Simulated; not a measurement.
# Al3SiMo: what a guessed cell relaxes into, part 3 of 3

The task: take a trial cell of Al3SiMo to zero force and stress.

DFT PBE, scalar-relativistic, plane waves, PAW. The steps go on from the part before.

## (5) Relaxation on the finer mesh

The end of the coarse run is made exact in the group found at a tolerance of 0.06 Å and reduced to its primitive cell.

Input file input.yaml:

```yaml
crystal:
  lattice:
    - [2.9943246378, 0.0, 0.0]
    - [-1.4971623189, 2.5931612035, 0.0]
    - [0.0, 0.0, 10.4552306517]
  atoms:
    - { symbol: Al, position: [0.0, 0.0, 0.0305639415] }
    - { symbol: Al, position: [0.0, 0.0, 0.5959334259] }
    - { symbol: Al, position: [0.3333333333, 0.6666666667, 0.8124312926] }
    - { symbol: Si, position: [0.6666666667, 0.3333333333, 0.395672651] }
    - { symbol: Mo, position: [0.3333333333, 0.6666666667, 0.2248888689] }
basis:
  ecutwfc: 420
kpoints:
  mp_grid: { grid: [12, 12, 4] }
hamiltonian:
  xc: pbe
scf:
  occupations: { method: gaussian, width: 0.1 }
output:
  forces: true
  stress: true
  eigenvalues: true
relax:
  adjacent_minimum: "off"
  f_tol: 0.01
  max_steps: 80
  cell: { stress_tol: 0.05 }
```

On the command line:

```
$ dft run input.yaml --threads 1 --pin off --max-ram 2560MiB --backend cpu --events-out ev --progress --plain --runs-dir out
```

Output:

```text
Warning: RAYON_NUM_THREADS=1 ignored (pool sized by the plan → 1); use --threads N
Engine: dft, aarch64-unknown-linux-gnu
Pseudopotentials: kind: paw
Pseudopotential: Al, paw, valence charge 3, recommended cutoff 420 eV (normal), Al.paw
Pseudopotential: Si, paw, valence charge 4, recommended cutoff 420 eV (normal), Si.paw
Pseudopotential: Mo, paw, valence charge 14, recommended cutoff 420 eV (normal), Mo.paw
Functional definition: PBE
  parameter kappa = 0.804
  parameter beta = 0.06672455060314922
  exchange = pbe_x(kappa = kappa, mu = beta*pi^2/3)
  correlation = pbe_c(beta = beta)
Crystal: 5 atoms, lattice volume = 81.182 Å³
Basis set: ecut = 420 eV, 1523 PW (Γ), exchange–correlation on 48×48×144 points (8 copies of the dense FFT grid, shifted against one another)
Bands: 19, of which v1, the nominal top of the filled ones, is band 14 counted from 1 (13 counted from 0)
Symmetry: 6 space group operations
Space group: P3m1 (ITA 156), of the structure as read, at distance tolerance 4.3e-5 Å
k-points: 69 of 576 (time reversal used)
Non-local potential: Al, projectors of the file, l = 0: 2, l = 1: 2, l = 2: 1
Non-local potential: Si, projectors of the file, l = 0: 2, l = 1: 2, l = 2: 2
Non-local potential: Mo, projectors of the file, l = 0: 3, l = 1: 2, l = 2: 2, l = 3: 1
PAW form: soft (Blöchl's): semilocal exchange-correlation on the pseudo side does not see the compensation charge
PAW one-centre angular grid: Al, 110 points (default); XC on 64 Gauss nodes
PAW one-centre angular grid: Si, 110 points (default); XC on 64 Gauss nodes
PAW one-centre angular grid: Mo, 590 points (default); XC on 64 Gauss nodes
Initial density: superposition of atomic densities (neutral atoms: chi_scale 0, normalization atom), corrected by the library's trained network
Initial wavefunctions: pseudopotential atomic-orbital guess
Functional: x = pbe(κ = 0.804, μ = 0.2195149727645171), c = pbe(β = 0.06672455060314922)
SCF iter   1: F=—  HF=-7204.127746 eV  |F-HF|=—  |Δ(HF+E_count)|=         —  Δρ=1.30e-2  dr2=1.00e0  ethr=1.77e-3  ⟨swp⟩=6.9  Hψ=7442  notcnv=0
preconditioner: auto → none  [metal: Δε(μ)=0.018 eV  Ē_g=6.288 eV  σ=0.100 eV  W_gap=0.10  n_scr=6 (ndim 8)  ℏωp=18.0 eV  f_vac=0.000  D(μ)=2.26/eV (n_scr^D=6)  sad-step TF]
SCF iter   2: F=—  HF=-7204.115417 eV  |F-HF|=—  |Δ(HF+E_count)|=   1.23e-2  Δρ=1.08e-2  dr2=8.34e-1  ethr=1.77e-3  ⟨swp⟩=1.0  Hψ=1863  notcnv=0
SCF iter   3: F=—  HF=-7204.086665 eV  |F-HF|=—  |Δ(HF+E_count)|=   2.88e-2  Δρ=5.87e-3  dr2=3.11e-1  ethr=1.77e-3  ⟨swp⟩=2.1  Hψ=1695  notcnv=0
SCF iter   4: F=—  HF=-7204.074593 eV  |F-HF|=—  |Δ(HF+E_count)|=   1.21e-2  Δρ=2.38e-3  dr2=3.94e-2  ethr=1.15e-3  ⟨swp⟩=1.0  Hψ=1851  notcnv=0  defer=16
SCF iter   5: F=—  HF=-7204.072075 eV  |F-HF|=—  |Δ(HF+E_count)|=   2.52e-3  Δρ=7.21e-4  dr2=3.79e-4  ethr=1.46e-4  ⟨swp⟩=1.3  Hψ=1288  notcnv=0  defer=19
SCF iter   6: F=—  HF=-7204.072006 eV  |F-HF|=—  |Δ(HF+E_count)|=   6.85e-5  Δρ=2.90e-4  dr2=1.38e-4  ethr=1.40e-6  ⟨swp⟩=2.0  Hψ=1726  notcnv=0  defer=19
SCF iter   7: F=—  HF=-7204.071998 eV  |F-HF|=—  |Δ(HF+E_count)|=   8.28e-6  Δρ=1.01e-4  dr2=8.60e-6  ethr=5.10e-7  ⟨swp⟩=1.8  Hψ=1449  notcnv=0  defer=19
SCF iter   8: F=—  HF=-7204.071985 eV  |F-HF|=—  |Δ(HF+E_count)|=   1.35e-5  Δρ=2.74e-5  dr2=4.23e-7  ethr=3.19e-8  ⟨swp⟩=2.3  Hψ=1807  notcnv=0  defer=18
SCF iter   9: F=-7204.071985 eV  HF=-7204.071985 eV  |F-HF|=4.47e-8  |Δ(HF+E_count)|=   1.67e-7  Δρ=7.60e-6  dr2=7.03e-8  ethr=3.70e-10  ⟨swp⟩=7.1  Hψ=5339  notcnv=0
SCF 1 converged in 9 iterations: F = -7204.071985 eV  dr2 = 7.03e-8
relax step   1: F+E_penalty+E_count = -7204.07198470 eV  Δ(F+E_penalty+E_count) = +0.000e0 eV  max|allowed force component| = 3.916e-1 eV/Å  Δτ_max = 0.0000 Å  P = +0.067 GPa  Ω = 81.182 Å³  (9 SCF iters, dr2 threshold 1.00e-7 eV, accepted)
Crystal: 5 atoms, lattice volume = 80.169 Å³
Basis set: ecut = 420 eV, 1511 PW (Γ), exchange–correlation on 48×48×144 points (8 copies of the dense FFT grid, shifted against one another)
Initial density: handed on by an earlier stage of this run
Initial wavefunctions: those handed on with the density
SCF iter   1: F=—  HF=-7204.126954 eV  |F-HF|=—  |Δ(HF+E_count)|=         —  Δρ=1.02e-2  dr2=8.65e-1  ethr=3.10e-3  ⟨swp⟩=7.0  Hψ=5788  notcnv=0
preconditioner: auto → none  [metal: Δε(μ)=0.016 eV  Ē_g=6.272 eV  σ=0.100 eV  W_gap=0.09  n_scr=6 (ndim 8)  ℏωp=18.1 eV  f_vac=0.000  D(μ)=3.78/eV (n_scr^D=38)]
SCF iter   2: F=—  HF=-7204.099043 eV  |F-HF|=—  |Δ(HF+E_count)|=   2.79e-2  Δρ=3.52e-3  dr2=8.41e-2  ethr=3.10e-3  ⟨swp⟩=1.0  Hψ=1863  notcnv=0
SCF iter   3: F=—  HF=-7204.090683 eV  |F-HF|=—  |Δ(HF+E_count)|=   8.36e-3  Δρ=1.94e-3  dr2=2.60e-2  ethr=3.12e-4  ⟨swp⟩=1.9  Hψ=1507  notcnv=0  defer=13
SCF iter   4: F=—  HF=-7204.089509 eV  |F-HF|=—  |Δ(HF+E_count)|=   1.17e-3  Δρ=8.60e-4  dr2=4.92e-3  ethr=9.63e-5  ⟨swp⟩=1.0  Hψ=1257  notcnv=0  defer=13
SCF iter   5: F=—  HF=-7204.089273 eV  |F-HF|=—  |Δ(HF+E_count)|=   2.36e-4  Δρ=3.13e-4  dr2=2.15e-4  ethr=1.82e-5  ⟨swp⟩=1.0  Hψ=1258  notcnv=0  defer=13
SCF iter   6: F=—  HF=-7204.089247 eV  |F-HF|=—  |Δ(HF+E_count)|=   2.68e-5  Δρ=1.29e-4  dr2=1.16e-5  ethr=7.95e-7  ⟨swp⟩=1.0  Hψ=1308  notcnv=0  defer=9
SCF iter   7: F=-7204.089248 eV  HF=-7204.089248 eV  |F-HF|=1.49e-8  |Δ(HF+E_count)|=   1.52e-6  Δρ=3.09e-5  dr2=4.07e-7  ethr=1.85e-9  ⟨swp⟩=5.8  Hψ=6362  notcnv=0
SCF 2 converged in 7 iterations: F = -7204.089248 eV  dr2 = 4.07e-7
relax step   2: F+E_penalty+E_count = -7204.08924810 eV  Δ(F+E_penalty+E_count) = -1.726e-2 eV  max|allowed force component| = 1.741e-1 eV/Å  Δτ_max = 0.0487 Å  P = +0.309 GPa  Ω = 80.169 Å³  energy of the carried Pulay correction = +2.983e-4 eV  (7 SCF iters, dr2 threshold 5.00e-7 eV, accepted)
Crystal: 5 atoms, lattice volume = 80.123 Å³
Basis set: ecut = 420 eV, 1535 PW (Γ), exchange–correlation on 48×48×144 points (8 copies of the dense FFT grid, shifted against one another)
iter 1 solved again at ethr=1.32e-4 eV; its pass at ethr=3.10e-3 eV (dr2=3.57e-2 eV) is discarded
SCF iter   1: F=—  HF=-7204.095548 eV  |F-HF|=—  |Δ(HF+E_count)|=         —  Δρ=2.61e-3  dr2=3.46e-2  ethr=1.32e-4  ⟨swp⟩=1.0  Hψ=7310  notcnv=0
preconditioner: auto → none  [metal: Δε(μ)=0.009 eV  Ē_g=6.279 eV  σ=0.100 eV  W_gap=0.05  n_scr=6 (ndim 8)  ℏωp=18.1 eV  f_vac=0.000  D(μ)=3.68/eV (n_scr^D=38)]
SCF iter   2: F=—  HF=-7204.093907 eV  |F-HF|=—  |Δ(HF+E_count)|=   1.64e-3  Δρ=8.49e-4  dr2=3.54e-3  ethr=1.28e-4  ⟨swp⟩=1.1  Hψ=1327  notcnv=0
SCF iter   3: F=—  HF=-7204.093604 eV  |F-HF|=—  |Δ(HF+E_count)|=   3.02e-4  Δρ=5.16e-4  dr2=1.39e-3  ethr=1.31e-5  ⟨swp⟩=2.2  Hψ=1692  notcnv=0
SCF iter   4: F=—  HF=-7204.093538 eV  |F-HF|=—  |Δ(HF+E_count)|=   6.65e-5  Δρ=2.69e-4  dr2=2.40e-4  ethr=5.15e-6  ⟨swp⟩=1.0  Hψ=1312  notcnv=0
SCF iter   5: F=—  HF=-7204.093514 eV  |F-HF|=—  |Δ(HF+E_count)|=   2.35e-5  Δρ=9.65e-5  dr2=1.06e-5  ethr=8.91e-7  ⟨swp⟩=1.0  Hψ=1311  notcnv=0
SCF iter   6: F=—  HF=-7204.093514 eV  |F-HF|=—  |Δ(HF+E_count)|=   4.66e-7  Δρ=3.44e-5  dr2=1.12e-6  ethr=3.92e-8  ⟨swp⟩=1.6  Hψ=1498  notcnv=0
SCF iter   7: F=-7204.093514 eV  HF=-7204.093514 eV  |F-HF|=3.11e-8  |Δ(HF+E_count)|=   4.56e-8  Δρ=8.36e-6  dr2=6.34e-8  ethr=1.85e-9  ⟨swp⟩=4.6  Hψ=4448  notcnv=0
SCF 3 converged in 7 iterations: F = -7204.093514 eV  dr2 = 6.34e-8
relax step   3: F+E_penalty+E_count = -7204.09351401 eV  Δ(F+E_penalty+E_count) = -4.266e-3 eV  max|allowed force component| = 1.238e-2 eV/Å  Δτ_max = 0.0101 Å  P = -0.079 GPa  Ω = 80.123 Å³  energy of the carried Pulay correction = +3.119e-4 eV  (7 SCF iters, dr2 threshold 5.00e-7 eV, accepted)
Crystal: 5 atoms, lattice volume = 79.800 Å³
iter 1 solved again at ethr=9.91e-5 eV; its pass at ethr=3.10e-3 eV (dr2=2.68e-2 eV) is discarded
SCF iter   1: F=—  HF=-7204.095477 eV  |F-HF|=—  |Δ(HF+E_count)|=         —  Δρ=1.85e-3  dr2=2.57e-2  ethr=9.91e-5  ⟨swp⟩=1.0  Hψ=6841  notcnv=0
preconditioner: auto → none  [metal: Δε(μ)=0.016 eV  Ē_g=6.301 eV  σ=0.100 eV  W_gap=0.09  n_scr=6 (ndim 8)  ℏωp=18.1 eV  f_vac=0.000  D(μ)=3.73/eV (n_scr^D=38)]
SCF iter   2: F=—  HF=-7204.094789 eV  |F-HF|=—  |Δ(HF+E_count)|=   6.88e-4  Δρ=6.81e-4  dr2=4.00e-3  ethr=9.51e-5  ⟨swp⟩=1.2  Hψ=1325  notcnv=0
SCF iter   3: F=—  HF=-7204.094455 eV  |F-HF|=—  |Δ(HF+E_count)|=   3.34e-4  Δρ=3.93e-4  dr2=7.16e-4  ethr=1.48e-5  ⟨swp⟩=1.7  Hψ=1421  notcnv=0
SCF iter   4: F=—  HF=-7204.094423 eV  |F-HF|=—  |Δ(HF+E_count)|=   3.17e-5  Δρ=1.68e-4  dr2=1.13e-4  ethr=2.65e-6  ⟨swp⟩=1.0  Hψ=1311  notcnv=0
SCF iter   5: F=—  HF=-7204.094417 eV  |F-HF|=—  |Δ(HF+E_count)|=   5.86e-6  Δρ=5.96e-5  dr2=3.58e-6  ethr=4.17e-7  ⟨swp⟩=1.1  Hψ=1318  notcnv=0
SCF iter   6: F=—  HF=-7204.094417 eV  |F-HF|=—  |Δ(HF+E_count)|=   8.82e-8  Δρ=2.60e-5  dr2=3.66e-7  ethr=1.32e-8  ⟨swp⟩=1.8  Hψ=1493  notcnv=0
SCF iter   7: F=-7204.094417 eV  HF=-7204.094417 eV  |F-HF|=6.26e-9  |Δ(HF+E_count)|=   5.72e-8  Δρ=5.97e-6  dr2=2.36e-8  ethr=6.75e-10  ⟨swp⟩=4.4  Hψ=4295  notcnv=0
SCF 4 converged in 7 iterations: F = -7204.094417 eV  dr2 = 2.36e-8
relax step   4: F+E_penalty+E_count = -7204.09441696 eV  Δ(F+E_penalty+E_count) = -9.030e-4 eV  max|allowed force component| = 1.794e-2 eV/Å  Δτ_max = 0.0031 Å  P = +0.168 GPa  Ω = 79.800 Å³  energy of the carried Pulay correction = +4.081e-4 eV  (7 SCF iters, dr2 threshold 1.82e-7 eV, accepted)
Crystal: 5 atoms, lattice volume = 79.931 Å³
iter 1 solved again at ethr=4.39e-7 eV; its pass at ethr=3.10e-3 eV (dr2=1.18e-4 eV) is discarded
SCF iter   1: F=—  HF=-7204.094513 eV  |F-HF|=—  |Δ(HF+E_count)|=         —  Δρ=2.24e-4  dr2=1.31e-4  ethr=4.39e-7  ⟨swp⟩=2.0  Hψ=7519  notcnv=0
preconditioner: auto → none  [metal: Δε(μ)=0.013 eV  Ē_g=6.297 eV  σ=0.100 eV  W_gap=0.08  n_scr=6 (ndim 8)  ℏωp=18.1 eV  f_vac=0.000  D(μ)=3.61/eV (n_scr^D=38)]
SCF iter   2: F=—  HF=-7204.094496 eV  |F-HF|=—  |Δ(HF+E_count)|=   1.67e-5  Δρ=9.29e-5  dr2=4.29e-5  ethr=4.39e-7  ⟨swp⟩=2.0  Hψ=1748  notcnv=0
SCF iter   3: F=—  HF=-7204.094493 eV  |F-HF|=—  |Δ(HF+E_count)|=   3.25e-6  Δρ=5.25e-5  dr2=5.04e-6  ethr=1.59e-7  ⟨swp⟩=1.7  Hψ=1469  notcnv=0
SCF iter   4: F=—  HF=-7204.094492 eV  |F-HF|=—  |Δ(HF+E_count)|=   6.86e-7  Δρ=2.60e-5  dr2=1.25e-6  ethr=1.87e-8  ⟨swp⟩=1.8  Hψ=1579  notcnv=0
iter 5 did not close the SCF: its close was put off for the readings that it lacked (scf_convergence_deferred on its scf_iter line)
SCF iter   5: F=-7204.094492 eV  HF=-7204.094492 eV  |F-HF|=4.59e-8  |Δ(HF+E_count)|=   1.89e-7  Δρ=8.07e-6  dr2=6.73e-8  ethr=4.64e-9  ⟨swp⟩=1.6  Hψ=1597  notcnv=0
SCF iter   6: F=-7204.094492 eV  HF=-7204.094492 eV  |F-HF|=1.79e-9  |Δ(HF+E_count)|=   1.05e-8  Δρ=2.15e-6  dr2=3.57e-9  ethr=2.49e-10  ⟨swp⟩=2.3  Hψ=4231  notcnv=0
SCF 5 converged in 6 iterations: F = -7204.094492 eV  dr2 = 3.57e-9
relax step   5: F+E_penalty+E_count = -7204.09449201 eV  Δ(F+E_penalty+E_count) = -7.505e-5 eV  max|allowed force component| = 8.725e-3 eV/Å  Δτ_max = 0.0011 Å  P = -0.045 GPa  Ω = 79.931 Å³  energy of the carried Pulay correction = +3.689e-4 eV  (6 SCF iters, dr2 threshold 1.69e-7 eV, accepted)
Crystal: 5 atoms, lattice volume = 79.903 Å³
iter 1 solved again at ethr=1.72e-7 eV; its pass at ethr=3.10e-3 eV (dr2=4.65e-5 eV) is discarded
SCF iter   1: F=—  HF=-7204.094515 eV  |F-HF|=—  |Δ(HF+E_count)|=         —  Δρ=8.24e-5  dr2=4.61e-5  ethr=1.72e-7  ⟨swp⟩=1.0  Hψ=6492  notcnv=0
preconditioner: auto → none  [metal: Δε(μ)=0.012 eV  Ē_g=6.300 eV  σ=0.100 eV  W_gap=0.07  n_scr=6 (ndim 8)  ℏωp=18.1 eV  f_vac=0.000  D(μ)=3.62/eV (n_scr^D=38)]
SCF iter   2: F=—  HF=-7204.094513 eV  |F-HF|=—  |Δ(HF+E_count)|=   2.05e-6  Δρ=5.90e-5  dr2=4.81e-5  ethr=1.71e-7  ⟨swp⟩=1.8  Hψ=1509  notcnv=0
SCF iter   3: F=—  HF=-7204.094510 eV  |F-HF|=—  |Δ(HF+E_count)|=   3.05e-6  Δρ=2.13e-5  dr2=1.56e-6  ethr=1.71e-7  ⟨swp⟩=1.4  Hψ=1354  notcnv=0
SCF iter   4: F=—  HF=-7204.094510 eV  |F-HF|=—  |Δ(HF+E_count)|=   1.63e-7  Δρ=7.47e-6  dr2=9.42e-8  ethr=5.78e-9  ⟨swp⟩=1.4  Hψ=1353  notcnv=0
SCF iter   5: F=—  HF=-7204.094510 eV  |F-HF|=—  |Δ(HF+E_count)|=   1.14e-8  Δρ=3.02e-6  dr2=3.26e-8  ethr=3.49e-10  ⟨swp⟩=2.0  Hψ=1689  notcnv=0
SCF iter   6: F=-7204.094510 eV  HF=-7204.094510 eV  |F-HF|=6.40e-10  |Δ(HF+E_count)|=   2.49e-9  Δρ=9.23e-7  dr2=9.27e-10  ethr=2.36e-11  ⟨swp⟩=3.0  Hψ=4289  notcnv=0
SCF 6 converged in 6 iterations: F = -7204.094510 eV  dr2 = 9.27e-10
relax step   6: F+E_penalty+E_count = -7204.09451011 eV  Δ(F+E_penalty+E_count) = -1.810e-5 eV  max|allowed force component| = 1.399e-3 eV/Å  Δτ_max = 0.0008 Å  P = +0.000 GPa  Ω = 79.903 Å³  energy of the carried Pulay correction = +3.774e-4 eV  (6 SCF iters, dr2 threshold 6.36e-9 eV, accepted)
Basis set: ecut = 420 eV, 1535 PW (Γ), exchange–correlation on 40×40×144 points (8 copies of the dense FFT grid, shifted against one another)
Initial wavefunctions: pseudopotential atomic-orbital guess (no wavefunctions were taken with the density)
iter 1 solved again at ethr=8.73e-7 eV; its pass at ethr=3.10e-3 eV (dr2=2.36e-4 eV) is discarded
SCF iter   1: F=—  HF=-7204.094264 eV  |F-HF|=—  |Δ(HF+E_count)|=         —  Δρ=3.13e-5  dr2=7.89e-8  ethr=8.73e-7  ⟨swp⟩=2.9  Hψ=10332  notcnv=0
eigensolver tolerance schedule: the retry pair's looser diagonalisation over-reported the residual by 2985.79 of it (diagonalisation noise at 5.30 of the residual, at the tolerance the schedule requests for it); recorded, not acted on — ethr = c·dr2/N_el stays at c = 1.0e-1
SCF iter   2: F=—  HF=-7204.094217 eV  |F-HF|=—  |Δ(HF+E_count)|=   4.69e-5  Δρ=1.53e-5  dr2=2.78e-8  ethr=2.92e-10  ⟨swp⟩=2.5  Hψ=2295  notcnv=0
SCF iter   3: F=—  HF=-7204.094217 eV  |F-HF|=—  |Δ(HF+E_count)|=   1.55e-7  Δρ=5.75e-6  dr2=3.32e-8  ethr=1.03e-10  ⟨swp⟩=2.2  Hψ=1907  notcnv=0
SCF iter   4: F=—  HF=-7204.094217 eV  |F-HF|=—  |Δ(HF+E_count)|=   2.17e-8  Δρ=1.33e-6  dr2=3.28e-9  ethr=1.03e-10  ⟨swp⟩=1.6  Hψ=1398  notcnv=0
SCF iter   5: F=—  HF=-7204.094217 eV  |F-HF|=—  |Δ(HF+E_count)|=  6.38e-10  Δρ=5.75e-7  dr2=2.15e-10  ethr=1.21e-11  ⟨swp⟩=2.0  Hψ=1579  notcnv=0
SCF iter   6: F=—  HF=-7204.094217 eV  |F-HF|=—  |Δ(HF+E_count)|=  1.51e-10  Δρ=2.40e-7  dr2=6.92e-11  ethr=1.00e-12  ⟨swp⟩=4.1  Hψ=4197  notcnv=0
SCF iter   7: F=-7204.094217 eV  HF=-7204.094217 eV  |F-HF|=9.09e-13  |Δ(HF+E_count)|=  2.00e-11  Δρ=1.12e-7  dr2=1.09e-11  ethr=1.00e-12  ⟨swp⟩=3.0  Hψ=3462  notcnv=0
SCF 7 converged in 7 iterations: F = -7204.094217 eV  dr2 = 1.09e-11
relax step   7: F+E_penalty+E_count = -7204.09421722 eV  Δ(F+E_penalty+E_count) = +2.929e-4 eV  max|allowed force component| = 1.385e-3 eV/Å  Δτ_max = 0.0000 Å  P = -0.002 GPa  Ω = 79.903 Å³  stress off target by 7.35e-3 GPa  SCF on the basis re-selected at this cell (its energy is not comparable with the rows above)  (7 SCF iters)
basis re-selected at this cell: Δ(F+E_penalty+E_count) = +2.929e-4 eV, ΔP = -0.003 GPa vs the last step (what re-selecting the basis moved, of the pressure what is left beyond the Pulay correction that the steps carried, after the strain that the cell walked since its last selection, with what the two solves' SCF thresholds leave and, on support functions, any second-order correction that the steps lacked; it is no measure of the basis error at this ecutwfc). The dense FFT grid was sized anew with the basis: this SCF ran on 20×20×72 points, the steps before it on 24×24×72, so part of this shift can come from that change (see relax.cell in the input reference). This SCF's stress stands 7.35e-3 GPa from its target on what of the cell is left free (relax.cell.stress_tol is 5.00e-2 GPa) and its largest allowed force component is 1.39e-3 eV/Å (relax.f_tol is 1.00e-2 eV/Å): within both
SCF converged after 7 iterations
Free energy (F): -7204.094217 eV
Harris-Foulkes:  -7204.094217 eV  (|F-HF|=9.09e-13)
Internal energy: -7204.076116 eV  (E = F + TS)
E sigma→0 (E₀):  -7204.085167 eV
Entropy (-TS):   -0.018101 eV (-3.620 meV/atom)
Fermi energy:    10.841913 eV
--- Per-component energies (eV) ---
  E_band       = -112.597544
  E_kinetic    = 552.431050
  E_local      = -2972.719585  (includes V_loc(G=0)·N_el)
  E_nonlocal   = 199.916891
  E_hartree    = 1314.713617
  E_xc         = -358.979608
  E_vxc        = -364.121590  (∫ρ·V_xc dr)
  E_paw        = -5116.081715  (= ΣΔE_a)
  E_vpaw       = -157.531533  (= ΣTr[D̂ρ^β])
  E_aug_tail   = 0.000040  (compensation charges beyond the density's cutoff)
  E_ewald      = -823.356806
  E_smearing   = -0.018101  (= −TS)
  E_closure    = -0.000000  (closes the sum)
  Σ components = -7204.094217   (vs F -7204.094217, Δ=0.00e0)
--- Forces (eV/Å), atoms counted from 1 ---
  atom   1  Al     0.00000000    -0.00000000    -0.00047309
  atom   2  Al     0.00000000    -0.00000000    -0.00023323
  atom   3  Al     0.00000000    -0.00000000    -0.00057044
  atom   4  Si     0.00000000     0.00000000    -0.00010644
  atom   5  Mo     0.00000000     0.00000000     0.00138577
  max |Σ_I F_I| component: 2.57e-6 eV/Å
--- Stress (GPa, compression-positive) ---
       -0.007252       0.000000      -0.000000
       -0.000000      -0.007252       0.000000
       -0.000000       0.000000       0.007351
  P = ⅓ Tr σ = -0.0024 GPa (-0.024 kbar)
--- Band table (eV; the first three rows and the last of 69) ---
  k-point 0: bands = ["-49.6741", "-23.8530", "-23.4336", "-23.4336", "-0.9943", "0.6954", "1.8445", "5.1332", "5.5415", "8.3993", "10.1447", "10.1447", "11.5120", "11.9751", "11.9751", "14.7930", "18.0015", "18.0015", "19.1426"]
  k-point 1: bands = ["-49.6741", "-23.8530", "-23.4336", "-23.4336", "-0.9762", "0.5474", "2.1705", "4.2714", "6.4470", "8.2190", "10.1447", "10.1447", "11.2749", "11.9751", "11.9751", "15.1211", "18.0006", "18.0006", "19.0271"]
  k-point 2: bands = ["-49.6741", "-23.8530", "-23.4336", "-23.4336", "-0.9569", "0.4305", "2.5897", "3.6637", "7.1605", "7.8498", "10.1447", "10.1447", "11.0646", "11.9751", "11.9751", "15.4455", "17.9996", "17.9996", "18.8805"]
  k-point 68: bands = ["-49.5730", "-23.9155", "-23.9082", "-23.7202", "4.5622", "6.0315", "6.6514", "7.3915", "7.4653", "7.5202", "7.8341", "7.9314", "9.2415", "9.4656", "9.7010", "10.9768", "11.5596", "11.8189", "13.0931"]
--- Relaxed structure (6 steps of the walk, 6 accepted, 1 SCFs on fresh bases) ---
  F+E_penalty+E_count = -7204.09421722 eV   max|allowed force component| = 1.385e-3 eV/Å   (the final SCF, on the basis selected at the relaxed cell)
  cell:  # Å, volume = 79.9027 Å³
    - [2.9587465791492105, -5.682517020205838e-33, -1.4711477899916399e-18]
    - [-1.4793732895746052, 2.5623497009035217, 7.355738949958213e-19]
    - [-5.1367808530070234e-18, -1.1160868890253166e-32, 10.539388662167212]
  atoms:
    - { symbol: Al, position: [-9.091737923264159e-17, 1.554312234387976e-17, 0.025873548268315893] }
    - { symbol: Al, position: [-8.724705432923041e-17, 1.554312234387978e-17, 0.5994425856781587] }
    - { symbol: Al, position: [0.33333333333333326, 0.6666666666666666, 0.810175656728694] }
    - { symbol: Si, position: [0.6666666666666666, 0.33333333333333337, 0.4005356293845492] }
    - { symbol: Mo, position: [0.33333333333333326, 0.6666666666666666, 0.2234627598402819] }
```

Run time: 2.6 min. Hardware: 1 thread of Arm Neoverse N1, shared host; peak memory 0.43 GiB.

Relaxation path:

| step | energy from step 1 (eV/cell) | largest force component (eV/Å) | pressure (GPa) | volume (Å³) |
| --- | --- | --- | --- | --- |
| 1 | 0.0000 | 0.3916 | 0.07 | 81.18 |
| 2 | -0.0173 | 0.1741 | 0.31 | 80.17 |
| 3 | -0.0215 | 0.0124 | -0.08 | 80.12 |
| 4 | -0.0224 | 0.0179 | 0.17 | 79.80 |
| 5 | -0.0225 | 0.0087 | -0.04 | 79.93 |
| 6 | -0.0225 | 0.0014 | 0.00 | 79.90 |
| 7 | -0.0222 | 0.0014 | 0.00 | 79.90 |

Step 1 is the start. Step 7 repeats the geometry before it on a plane-wave basis chosen anew for that cell, so its energy need not be comparable with the rows above.

|  | before | after | change |
| --- | --- | --- | --- |
| a (Å) | 2.994 | 2.959 | -1.2 % |
| b (Å) | 2.994 | 2.959 | -1.2 % |
| c (Å) | 10.455 | 10.539 | +0.8 % |
| volume (Å³/atom) | 16.24 | 15.98 | -1.6 % |
| shortest distance (Å) | 2.485 | 2.530 | +1.8 % |
| space group (0.01 Å) | P3m1 | P3m1 | same |

Forces and stress were held to the start's 6 operations: a distortion of lower symmetry was not tested.

## (6) Results

What follows sums up all 3 parts. Changes of volume or cell count from the first structure of part 1.

| quantity | value |
| --- | --- |
| symmetry at the end (tolerance 0.05 Å) | space group P3m1 (No. 156) |
| conventional cell | a = 2.959 Å, b = 2.959 Å, c = 10.539 Å, α = 90.00°, β = 90.00°, γ = 120.00° |
| volume | 15.98 Å³/atom |
| energy over the elements | +0.05 eV/atom |
| gap on the mesh | none (metal) |

What this shows: The space group P3m1 (No. 156) is kept, and the volume per atom shrinks by 53.1 % from the first guess. The formation energy is positive, so the separate elements lie lower. No finished test with a distortion of lower symmetry is shown, so the end may be a saddle point. Other magnetic orders were not searched.
